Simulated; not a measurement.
**ScF3: a trial structure relaxed**

Aim: relax ScF3 from this start, random cell with space group P3m1 (No. 156), and see where it ends.

Program: an electronic-structure code. Level of theory: DFT PBE, scalar-relativistic, plane waves, PAW. These are calculated values, not measurements.

### Step 1. The structure to begin with

Symmetry: P3m1, No. 156, trigonal system. The conventional cell has a = 4.591 Å, b = 4.591 Å, c = 4.274 Å, α = 90.00°, β = 90.00°, γ = 120.00°. Around Sc (site symmetry 3m) lie 3 F at 2.26 Å. F (site symmetry m) is surrounded by 2 F at 1.15 Å.

As a file:

```
CELL_PARAMETERS angstrom
4.59094 0.00000 0.00000
-2.29547 3.97587 0.00000
0.00000 0.00000 4.27430
ATOMIC_POSITIONS crystal
Sc 0.00000 0.00000 0.75000
F 0.50000 0.25000 0.50000
F 0.75000 0.25000 0.50000
F 0.75000 0.50000 0.50000
```

This is candidate A: random cell with space group P3m1 (No. 156).

### Step 2. Rough relaxation on the coarse mesh (candidate A)

File input.yaml:

```yaml
crystal:
  lattice:
    - [4.5909434756, 0.0, 0.0]
    - [-2.2954717378, 3.9758736772, 0.0]
    - [0.0, 0.0, 4.2742962619]
  atoms:
    - { symbol: Sc, position: [0.0, 0.0, 0.75] }
    - { symbol: F, position: [0.5, 0.25, 0.5] }
    - { symbol: F, position: [0.75, 0.25, 0.5] }
    - { symbol: F, position: [0.75, 0.5, 0.5] }
basis:
  ecutwfc: 420
kpoints:
  mp_grid: { grid: [6, 6, 4] }
hamiltonian:
  xc: pbe
scf:
  occupations: { method: gaussian, width: 0.1 }
  lower_state_search: "off"
output:
  forces: true
  stress: true
  eigenvalues: true
relax:
  adjacent_minimum: "off"
  f_tol: 0.04
  max_steps: 70
  cell: { stress_tol: 0.4 }
```

Run with:

```sh
dft run input.yaml --threads 1 --pin off --max-ram 2560MiB --backend cpu --events-out ev --progress --plain --runs-dir out
```

The program printed:

```text
Warning: RAYON_NUM_THREADS=1 ignored (pool sized by the plan → 1); use --threads N
Engine: dft, aarch64-unknown-linux-gnu
Pseudopotentials: kind: paw
Pseudopotential: Sc, paw, valence charge 11, recommended cutoff 420 eV (normal), Sc.paw
Pseudopotential: F, paw, valence charge 7, recommended cutoff 420 eV (normal), F.paw
Functional definition: PBE
  parameter kappa = 0.804
  parameter beta = 0.06672455060314922
  exchange = pbe_x(kappa = kappa, mu = beta*pi^2/3)
  correlation = pbe_c(beta = beta)
Crystal: 4 atoms, lattice volume = 78.019 Å³
Basis set: ecut = 420 eV, 1533 PW (Γ), exchange–correlation on 64×64×60 points (8 copies of the dense FFT grid, shifted against one another)
Bands: 20, of which v1, the nominal top of the filled ones, is band 16 counted from 1 (15 counted from 0)
Symmetry: 6 space group operations
Space group: P3m1 (ITA 156), of the structure as read, at distance tolerance 4.3e-5 Å
k-points: 24 of 144 (time reversal used)
Non-local potential: Sc, projectors of the file, l = 0: 3, l = 1: 2, l = 2: 3, l = 3: 1
Non-local potential: F, projectors of the file, l = 0: 2, l = 1: 2, l = 2: 1
PAW form: soft (Blöchl's): semilocal exchange-correlation on the pseudo side does not see the compensation charge
PAW one-centre angular grid: Sc, 590 points (default); XC on 64 Gauss nodes
PAW one-centre angular grid: F, 110 points (default); XC on 64 Gauss nodes
Initial density: superposition of atomic densities (neutral atoms: chi_scale 0, normalization atom), corrected by the library's trained network
Initial wavefunctions: pseudopotential atomic-orbital guess
Functional: x = pbe(κ = 0.804, μ = 0.2195149727645171), c = pbe(β = 0.06672455060314922)
SCF iter   1: F=—  HF=-4521.727491 eV  |F-HF|=—  |Δ(HF+E_count)|=         —  Δρ=9.17e-2  dr2=1.03e1  ethr=1.77e-3  ⟨swp⟩=4.1  Hψ=2166  notcnv=0
preconditioner: auto → LDOS  [metal: Δε(μ)=0.019 eV  Ē_g=9.567 eV  σ=0.100 eV  W_gap=0.11  n_scr=20 (ndim 8)  ℏωp=17.8 eV  f_vac=0.165  D(μ)=6.19/eV (n_scr^D=70)  β→1.0]
SCF iter   2: F=—  HF=-4521.221260 eV  |F-HF|=—  |Δ(HF+E_count)|=   5.06e-1  Δρ=9.52e-2  dr2=6.57e0  ethr=1.77e-3  ⟨swp⟩=3.0  Hψ=1183  notcnv=0
SCF iter   3: F=—  HF=-4520.847306 eV  |F-HF|=—  |Δ(HF+E_count)|=   3.74e-1  Δρ=1.44e-2  dr2=1.14e-1  ethr=1.77e-3  ⟨swp⟩=2.6  Hψ=1047  notcnv=0
SCF iter   4: F=—  HF=-4520.855820 eV  |F-HF|=—  |Δ(HF+E_count)|=   8.51e-3  Δρ=2.87e-3  dr2=7.07e-3  ethr=3.55e-4  ⟨swp⟩=2.5  Hψ=816  notcnv=0
SCF iter   5: F=—  HF=-4520.858831 eV  |F-HF|=—  |Δ(HF+E_count)|=   3.01e-3  Δρ=1.59e-3  dr2=2.23e-3  ethr=2.21e-5  ⟨swp⟩=2.7  Hψ=798  notcnv=0
SCF iter   6: F=—  HF=-4520.858979 eV  |F-HF|=—  |Δ(HF+E_count)|=   1.49e-4  Δρ=7.17e-4  dr2=5.02e-4  ethr=6.96e-6  ⟨swp⟩=1.9  Hψ=512  notcnv=0
SCF iter   7: F=—  HF=-4520.858949 eV  |F-HF|=—  |Δ(HF+E_count)|=   2.99e-5  Δρ=1.45e-4  dr2=2.38e-5  ethr=1.57e-6  ⟨swp⟩=2.0  Hψ=717  notcnv=0
SCF iter   8: F=—  HF=-4520.858957 eV  |F-HF|=—  |Δ(HF+E_count)|=   7.33e-6  Δρ=5.41e-5  dr2=2.58e-6  ethr=7.42e-8  ⟨swp⟩=2.0  Hψ=818  notcnv=0
SCF iter   9: F=-4520.858957 eV  HF=-4520.858957 eV  |F-HF|=8.93e-9  |Δ(HF+E_count)|=   2.07e-7  Δρ=1.06e-5  dr2=7.02e-8  ethr=3.13e-10  ⟨swp⟩=4.0  Hψ=1968  notcnv=0
SCF 1 converged in 9 iterations: F = -4520.858957 eV  dr2 = 7.02e-8
relax step   1: F+E_penalty+E_count = -4520.85895700 eV  Δ(F+E_penalty+E_count) = +0.000e0 eV  max|allowed force component| = 7.665e1 eV/Å  Δτ_max = 0.0000 Å  P = +103.199 GPa  Ω = 78.019 Å³  (9 SCF iters, dr2 threshold 1.00e-7 eV, accepted)
[... from here on, the SCF cycles and remarks between the steps are left out ...]
relax step   2: F+E_penalty+E_count = -4552.06309771 eV  Δ(F+E_penalty+E_count) = -3.120e1 eV  max|allowed force component| = 2.499e1 eV/Å  Δτ_max = 0.1847 Å  P = +26.867 GPa  Ω = 84.264 Å³  energy of the carried Pulay correction = -2.279e-2 eV  (13 SCF iters, dr2 threshold 4.00e-7 eV, accepted)
relax step   3: F+E_penalty+E_count = -4559.64541002 eV  Δ(F+E_penalty+E_count) = -7.582e0 eV  max|allowed force component| = 1.305e1 eV/Å  Δτ_max = 0.1949 Å  P = +10.823 GPa  Ω = 84.499 Å³  energy of the carried Pulay correction = -2.361e-2 eV  (9 SCF iters, dr2 threshold 4.00e-7 eV, accepted)
relax step   4: F+E_penalty+E_count = -4561.84345197 eV  Δ(F+E_penalty+E_count) = -2.198e0 eV  max|allowed force component| = 7.101e0 eV/Å  Δτ_max = 0.1764 Å  P = +34.258 GPa  Ω = 75.602 Å³  energy of the carried Pulay correction = +9.315e-3 eV  (8 SCF iters, dr2 threshold 4.00e-7 eV, accepted)
relax step   5: F+E_penalty+E_count = -4563.46730508 eV  Δ(F+E_penalty+E_count) = -1.624e0 eV  max|allowed force component| = 3.983e0 eV/Å  Δτ_max = 0.1035 Å  P = +10.477 GPa  Ω = 81.673 Å³  energy of the carried Pulay correction = -1.355e-2 eV  (7 SCF iters, dr2 threshold 4.00e-7 eV, accepted)
relax step   6: F+E_penalty+E_count = -4564.27195159 eV  Δ(F+E_penalty+E_count) = -8.046e-1 eV  max|allowed force component| = 2.928e0 eV/Å  Δτ_max = 0.0857 Å  P = +5.044 GPa  Ω = 80.335 Å³  energy of the carried Pulay correction = -8.659e-3 eV  (7 SCF iters, dr2 threshold 4.00e-7 eV, accepted)
relax step   7: F+E_penalty+E_count = -4565.16210998 eV  Δ(F+E_penalty+E_count) = -8.902e-1 eV  max|allowed force component| = 1.684e0 eV/Å  Δτ_max = 0.1701 Å  P = +0.641 GPa  Ω = 77.702 Å³  energy of the carried Pulay correction = +1.205e-3 eV  (7 SCF iters, dr2 threshold 4.00e-7 eV, accepted)
relax step   8: F+E_penalty+E_count = -4565.85458057 eV  Δ(F+E_penalty+E_count) = -6.925e-1 eV  max|allowed force component| = 1.316e0 eV/Å  Δτ_max = 0.1947 Å  P = -1.283 GPa  Ω = 74.237 Å³  energy of the carried Pulay correction = +1.471e-2 eV  (7 SCF iters, dr2 threshold 4.00e-7 eV, accepted)
relax step   9: F+E_penalty+E_count = -4566.48508044 eV  Δ(F+E_penalty+E_count) = -6.305e-1 eV  max|allowed force component| = 2.090e0 eV/Å  Δτ_max = 0.1943 Å  P = +0.110 GPa  Ω = 69.774 Å³  energy of the carried Pulay correction = +3.303e-2 eV  (7 SCF iters, dr2 threshold 4.00e-7 eV, accepted)
relax step  10: F+E_penalty+E_count = -4566.88482940 eV  Δ(F+E_penalty+E_count) = -3.997e-1 eV  max|allowed force component| = 1.332e0 eV/Å  Δτ_max = 0.2000 Å  P = +0.542 GPa  Ω = 67.571 Å³  energy of the carried Pulay correction = +4.250e-2 eV  (7 SCF iters, dr2 threshold 4.00e-7 eV, accepted)
relax step  11: F+E_penalty+E_count = -4567.03667801 eV  Δ(F+E_penalty+E_count) = -1.518e-1 eV  max|allowed force component| = 3.418e-2 eV/Å  Δτ_max = 0.1697 Å  P = -0.808 GPa  Ω = 67.819 Å³  energy of the carried Pulay correction = +4.141e-2 eV  (7 SCF iters, dr2 threshold 4.00e-7 eV, accepted)
relax step  12: F+E_penalty+E_count = -4567.04141365 eV  Δ(F+E_penalty+E_count) = -4.736e-3 eV  max|allowed force component| = 4.866e-2 eV/Å  Δτ_max = 0.0016 Å  P = +0.131 GPa  Ω = 67.149 Å³  energy of the carried Pulay correction = +4.434e-2 eV  (5 SCF iters, dr2 threshold 4.00e-7 eV, accepted)
relax step  13: F+E_penalty+E_count = -4567.04187139 eV  Δ(F+E_penalty+E_count) = -4.577e-4 eV  max|allowed force component| = 5.911e-3 eV/Å  Δτ_max = 0.0028 Å  P = -0.036 GPa  Ω = 67.088 Å³  energy of the carried Pulay correction = +4.461e-2 eV  (4 SCF iters, dr2 threshold 1.48e-7 eV, accepted)
relax step  14: F+E_penalty+E_count = -4567.20215045 eV  Δ(F+E_penalty+E_count) = -1.603e-1 eV  max|allowed force component| = 2.541e-2 eV/Å  Δτ_max = 0.0000 Å  P = +2.839 GPa  Ω = 67.088 Å³  stress off target by 4.44e0 GPa  SCF on the basis re-selected at this cell (its energy is not comparable with the rows above)  (6 SCF iters)
relax step  15: F+E_penalty+E_count = -4567.26513179 eV  Δ(F+E_penalty+E_count) = -6.298e-2 eV  max|allowed force component| = 2.253e-2 eV/Å  Δτ_max = 0.0278 Å  P = +1.282 GPa  Ω = 70.766 Å³  energy of the carried Pulay correction = -1.245e-2 eV  (6 SCF iters, dr2 threshold 4.00e-7 eV, accepted)
relax step  16: F+E_penalty+E_count = -4567.26824293 eV  Δ(F+E_penalty+E_count) = -3.111e-3 eV  max|allowed force component| = 8.452e-2 eV/Å  Δτ_max = 0.0382 Å  P = -0.284 GPa  Ω = 75.458 Å³  energy of the carried Pulay correction = -2.738e-2 eV  (6 SCF iters, dr2 threshold 4.00e-7 eV, accepted)
relax step  17: F+E_penalty+E_count = -4567.27582123 eV  Δ(F+E_penalty+E_count) = -7.578e-3 eV  max|allowed force component| = 1.584e-2 eV/Å  Δτ_max = 0.0140 Å  P = +0.037 GPa  Ω = 74.067 Å³  energy of the carried Pulay correction = -2.311e-2 eV  (5 SCF iters, dr2 threshold 4.00e-7 eV, accepted)
relax step  18: F+E_penalty+E_count = -4567.32982076 eV  Δ(F+E_penalty+E_count) = -5.400e-2 eV  max|allowed force component| = 1.589e-2 eV/Å  Δτ_max = 0.0000 Å  P = +1.294 GPa  Ω = 74.067 Å³  stress off target by 1.60e0 GPa  SCF on the basis re-selected at this cell (its energy is not comparable with the rows above)  (6 SCF iters)
relax step  19: F+E_penalty+E_count = -4567.34153186 eV  Δ(F+E_penalty+E_count) = -1.171e-2 eV  max|allowed force component| = 1.018e-2 eV/Å  Δτ_max = 0.0239 Å  P = +0.623 GPa  Ω = 77.419 Å³  energy of the carried Pulay correction = -1.265e-2 eV  (6 SCF iters, dr2 threshold 4.00e-7 eV, accepted)
relax step  20: F+E_penalty+E_count = -4567.33056809 eV  Δ(F+E_penalty+E_count) = +1.096e-2 eV  max|allowed force component| = 1.954e-2 eV/Å  Δτ_max = 0.0275 Å  P = +0.103 GPa  Ω = 81.204 Å³  energy of the carried Pulay correction = -3.368e-2 eV  (6 SCF iters, dr2 threshold 4.00e-7 eV, accepted)
relax step  21: F+E_penalty+E_count = -4567.37420770 eV  Δ(F+E_penalty+E_count) = -4.364e-2 eV  max|allowed force component| = 1.960e-2 eV/Å  Δτ_max = 0.0000 Å  P = +0.450 GPa  Ω = 81.204 Å³  stress off target by 6.65e-1 GPa  SCF on the basis re-selected at this cell (its energy is not comparable with the rows above)  (6 SCF iters)
relax step  22: F+E_penalty+E_count = -4567.37177459 eV  Δ(F+E_penalty+E_count) = +2.433e-3 eV  max|allowed force component| = 2.167e-2 eV/Å  Δτ_max = 0.0216 Å  P = +0.229 GPa  Ω = 84.396 Å³  energy of the carried Pulay correction = -1.110e-2 eV  (6 SCF iters, dr2 threshold 4.00e-7 eV, accepted)
relax step  23: F+E_penalty+E_count = -4567.36269258 eV  Δ(F+E_penalty+E_count) = +9.082e-3 eV  max|allowed force component| = 1.461e-2 eV/Å  Δτ_max = 0.0150 Å  P = -0.029 GPa  Ω = 86.774 Å³  energy of the carried Pulay correction = -2.194e-2 eV  (7 SCF iters, accepted)
relax step  24: F+E_penalty+E_count = -4567.38922660 eV  Δ(F+E_penalty+E_count) = -2.653e-2 eV  max|allowed force component| = 1.464e-2 eV/Å  Δτ_max = 0.0000 Å  P = +0.164 GPa  Ω = 86.774 Å³  stress off target by 3.09e-1 GPa  SCF on the basis re-selected at this cell (its energy is not comparable with the rows above)  (6 SCF iters)
basis re-selected at this cell: Δ(F+E_penalty+E_count) = -2.653e-2 eV, ΔP = +0.193 GPa vs the last step (what re-selecting the basis moved, of the pressure what is left beyond the Pulay correction that the steps carried, after the strain that the cell walked since its last selection, with what the two solves' SCF thresholds leave and, on support functions, any second-order correction that the steps lacked; it is no measure of the basis error at this ecutwfc). This SCF's stress stands 3.09e-1 GPa from its target on what of the cell is left free (relax.cell.stress_tol is 4.00e-1 GPa) and its largest allowed force component is 1.46e-2 eV/Å (relax.f_tol is 4.00e-2 eV/Å): within both
SCF converged after 6 iterations
Free energy (F): -4567.389227 eV
Harris-Foulkes:  -4567.389227 eV  (|F-HF|=3.82e-11)
Internal energy: -4567.389227 eV  (E = F + TS)
E sigma→0 (E₀):  -4567.389227 eV
Fermi energy:    0.435364 eV
--- Per-component energies (eV) ---
  E_band       = -460.730734
  E_kinetic    = 881.386814
  E_local      = -4342.692387  (includes V_loc(G=0)·N_el)
  E_nonlocal   = 297.221984
  E_hartree    = 1726.024433
  E_xc         = -345.125534
  E_vxc        = -437.737837  (∫ρ·V_xc dr)
  E_paw        = -1554.934674  (= ΣΔE_a)
  E_vpaw       = -310.964611  (= ΣTr[D̂ρ^β])
  E_aug_tail   = 0.006234  (compensation charges beyond the density's cutoff)
  E_ewald      = -1229.276098
  E_smearing   = -0.000000  (= −TS)
  E_closure    = -0.000000  (closes the sum)
  Σ components = -4567.389227   (vs F -4567.389227, Δ=0.00e0)
--- Forces (eV/Å), atoms counted from 1 ---
  atom   1  Sc     0.00000000    -0.00000000     0.01463699
  atom   2  F      0.00209207     0.00120786    -0.00487929
  atom   3  F     -0.00209207     0.00120786    -0.00487929
  atom   4  F     -0.00000000    -0.00241571    -0.00487929
  max |Σ_I F_I| component: 8.89e-7 eV/Å
--- Stress (GPa, compression-positive) ---
        0.308888       0.000000      -0.000000
        0.000000       0.308888       0.000000
        0.000000       0.000000      -0.124726
  P = ⅓ Tr σ = 0.1643 GPa (1.643 kbar)
--- Band table (eV; the first three rows and the last of 24) ---
  k-point 0: bands = ["-48.8373", "-27.7117", "-27.7117", "-27.1295", "-22.4924", "-21.6069", "-21.6069", "-5.4098", "-4.0389", "-4.0389", "-3.8687", "-3.8687", "-3.0651", "-2.7777", "-2.7777", "-2.5670", "3.2686", "4.3310", "4.3310", "5.1852"]
  k-point 1: bands = ["-48.7898", "-27.7804", "-27.5472", "-27.5472", "-21.9075", "-21.8116", "-21.8116", "-4.7297", "-4.5583", "-4.5583", "-3.9625", "-3.6010", "-3.6010", "-2.8039", "-2.8039", "-2.4831", "4.0220", "4.2893", "4.2893", "5.7654"]
  k-point 2: bands = ["-48.7416", "-28.3224", "-27.3687", "-27.3687", "-22.0335", "-22.0335", "-21.4239", "-4.7556", "-4.3045", "-4.3045", "-4.2395", "-4.2395", "-4.0086", "-2.7287", "-2.7287", "-2.3979", "4.2690", "4.2690", "4.8595", "5.8669"]
  k-point 23: bands = ["-48.7416", "-28.3216", "-27.3688", "-27.3688", "-22.0544", "-22.0341", "-21.4027", "-4.6772", "-4.3135", "-4.3108", "-4.2380", "-4.2078", "-3.8106", "-2.8760", "-2.8526", "-2.5027", "4.1782", "4.2773", "4.9201", "5.8097"]
--- Relaxed structure (20 steps of the walk, 20 accepted, 4 SCFs on fresh bases) ---
  F+E_penalty+E_count = -4567.38922660 eV   max|allowed force component| = 1.464e-2 eV/Å   (the final SCF, on the basis selected at the relaxed cell)
  cell:  # Å, volume = 86.7744 Å³
    - [5.868459625678048, 9.455518961015179e-17, -1.3260334425062234e-32]
    - [-2.934229812839024, 5.082235116920507, -1.756170761401736e-31]
    - [-1.2345740731917233e-32, -1.9592642378714943e-31, 2.909463174017519]
  atoms:
    - { symbol: Sc, position: [-2.132456030574005e-18, -9.135293454243583e-19, 0.9370729947611842] }
    - { symbol: F, position: [0.2849663643049703, 0.14248318215248523, 0.43764233507960537] }
    - { symbol: F, position: [0.8575168178475147, 0.1424831821524853, 0.43764233507960537] }
    - { symbol: F, position: [0.8575168178475148, 0.7150336356950295, 0.43764233507960537] }
```

It took 2 min on 1 thread of Arm Neoverse V1, shared host; peak memory 0.36 GiB.

The steps of the relaxation:

```csv
step,E - E(step 1) (eV/cell),largest force component (eV/Å),pressure (GPa),volume (Å³)
1,0.0000,76.6520,103.20,78.02
2,-31.2041,24.9923,26.87,84.26
3,-38.7865,13.0546,10.82,84.50
4,-40.9845,7.1014,34.26,75.60
5,-42.6083,3.9834,10.48,81.67
6,-43.4130,2.9283,5.04,80.33
7,-44.3032,1.6845,0.64,77.70
8,-44.9956,1.3162,-1.28,74.24
9,-45.6261,2.0896,0.11,69.77
10,-46.0259,1.3324,0.54,67.57
11,-46.1777,0.0342,-0.81,67.82
12,-46.1825,0.0487,0.13,67.15
13,-46.1829,0.0059,-0.04,67.09
14,-46.3432,0.0254,2.84,67.09
15,-46.4062,0.0225,1.28,70.77
16,-46.4093,0.0845,-0.28,75.46
17,-46.4169,0.0158,0.04,74.07
18,-46.4709,0.0159,1.29,74.07
19,-46.4826,0.0102,0.62,77.42
20,-46.4716,0.0195,0.10,81.20
21,-46.5153,0.0196,0.45,81.20
22,-46.5128,0.0217,0.23,84.40
23,-46.5037,0.0146,-0.03,86.77
24,-46.5303,0.0146,0.16,86.77
```

Step 1 is the start. Steps 14, 18, 21, 24 each repeat the geometry before them on a plane-wave basis chosen anew, so the energy can jump there without any move. The walk judges its steps with a correction for the finite basis (Pulay term) that this column leaves out, so accepted steps can climb here and lower ones be refused.

|  | before | after | change |
| --- | --- | --- | --- |
| a (Å) | 4.591 | 5.868 | +27.8 % |
| b (Å) | 4.591 | 5.868 | +27.8 % |
| c (Å) | 4.274 | 2.909 | -31.9 % |
| volume (Å³/atom) | 19.50 | 21.69 | +11.2 % |
| shortest distance (Å) | 1.148 | 2.052 | +78.7 % |
| space group (0.01 Å) | P3m1 | P-6m2 | changed |

The end holds layers, chains or molecules that no bond joins, and this functional has no dispersion term, so the space between them comes out too large.

The run keeps the 6 symmetry operations of the start, so it could not have lowered the symmetry.

### Step 3. Rough relaxation on the coarse mesh (candidate A)

File input.yaml:

```yaml
crystal:
  lattice:
    - [5.8684596257, 0.0, 0.0]
    - [-2.9342298128, 5.0822351169, 0.0]
    - [0.0, 0.0, 2.909463174]
  atoms:
    - { symbol: Sc, position: [0.0, 0.0, 0.5] }
    - { symbol: F, position: [0.2849663643, 0.1424831822, 0.0] }
    - { symbol: F, position: [0.8575168178, 0.1424831822, 0.0] }
    - { symbol: F, position: [0.8575168178, 0.7150336357, 0.0] }
basis:
  ecutwfc: 420
kpoints:
  mp_grid: { grid: [3, 3, 6] }
hamiltonian:
  xc: pbe
scf:
  occupations: { method: gaussian, width: 0.1 }
  lower_state_search: "off"
output:
  forces: true
  stress: true
  eigenvalues: true
relax:
  adjacent_minimum: "off"
  f_tol: 0.04
  max_steps: 70
  cell: { stress_tol: 0.4 }
```

Run with:

```sh
dft run input.yaml --threads 1 --pin off --max-ram 2560MiB --backend cpu --events-out ev --progress --plain --runs-dir out
```

The program printed, shortened:

```text
Warning: RAYON_NUM_THREADS=1 ignored (pool sized by the plan → 1); use --threads N
[...]
Pseudopotentials: kind: paw
Pseudopotential: Sc, paw, valence charge 11, recommended cutoff 420 eV (normal), Sc.paw
Pseudopotential: F, paw, valence charge 7, recommended cutoff 420 eV (normal), F.paw
Functional definition: PBE
[...]
Crystal: 4 atoms, lattice volume = 86.774 Å³
[...]
  cell:  # Å, volume = 86.7744 Å³
    - [5.8684596256771835, -2.8867434179482504e-11, 0.0]
    - [-2.9342298128135917, 5.082235116934193, 0.0]
    - [0.0, 0.0, 2.909463174]
  atoms:
    - { symbol: Sc, position: [0.0, 0.0, 0.49999999999999994] }
    - { symbol: F, position: [0.28496636433333333, 0.14248318216666664, 0.0] }
    - { symbol: F, position: [0.8575168178333333, 0.14248318216666664, 0.0] }
    - { symbol: F, position: [0.8575168178333332, 0.7150336356666666, 0.0] }
```


Step by step:

```csv
step,E - E(step 1) (eV/cell),largest force component (eV/Å),pressure (GPa),volume (Å³)
1,0.0000,0.0022,0.16,86.77
2,0.0000,0.0022,0.16,86.77
```

Step 1 is the start. Step 2 repeats the geometry before it on a plane-wave basis chosen anew for that cell, so its energy need not be comparable with the rows above.

|  | before | after | change |
| --- | --- | --- | --- |
| a (Å) | 5.868 | 5.868 | 0.0 % |
| b (Å) | 5.868 | 5.868 | 0.0 % |
| c (Å) | 2.909 | 2.909 | 0.0 % |
| volume (Å³/atom) | 21.69 | 21.69 | 0.0 % |
| shortest distance (Å) | 2.053 | 2.053 | 0.0 % |
| space group (0.01 Å) | P-6m2 | P-6m2 | same |

The run keeps the 12 symmetry operations of the start, so it could not have lowered the symmetry.

[end of part 1 of 3]
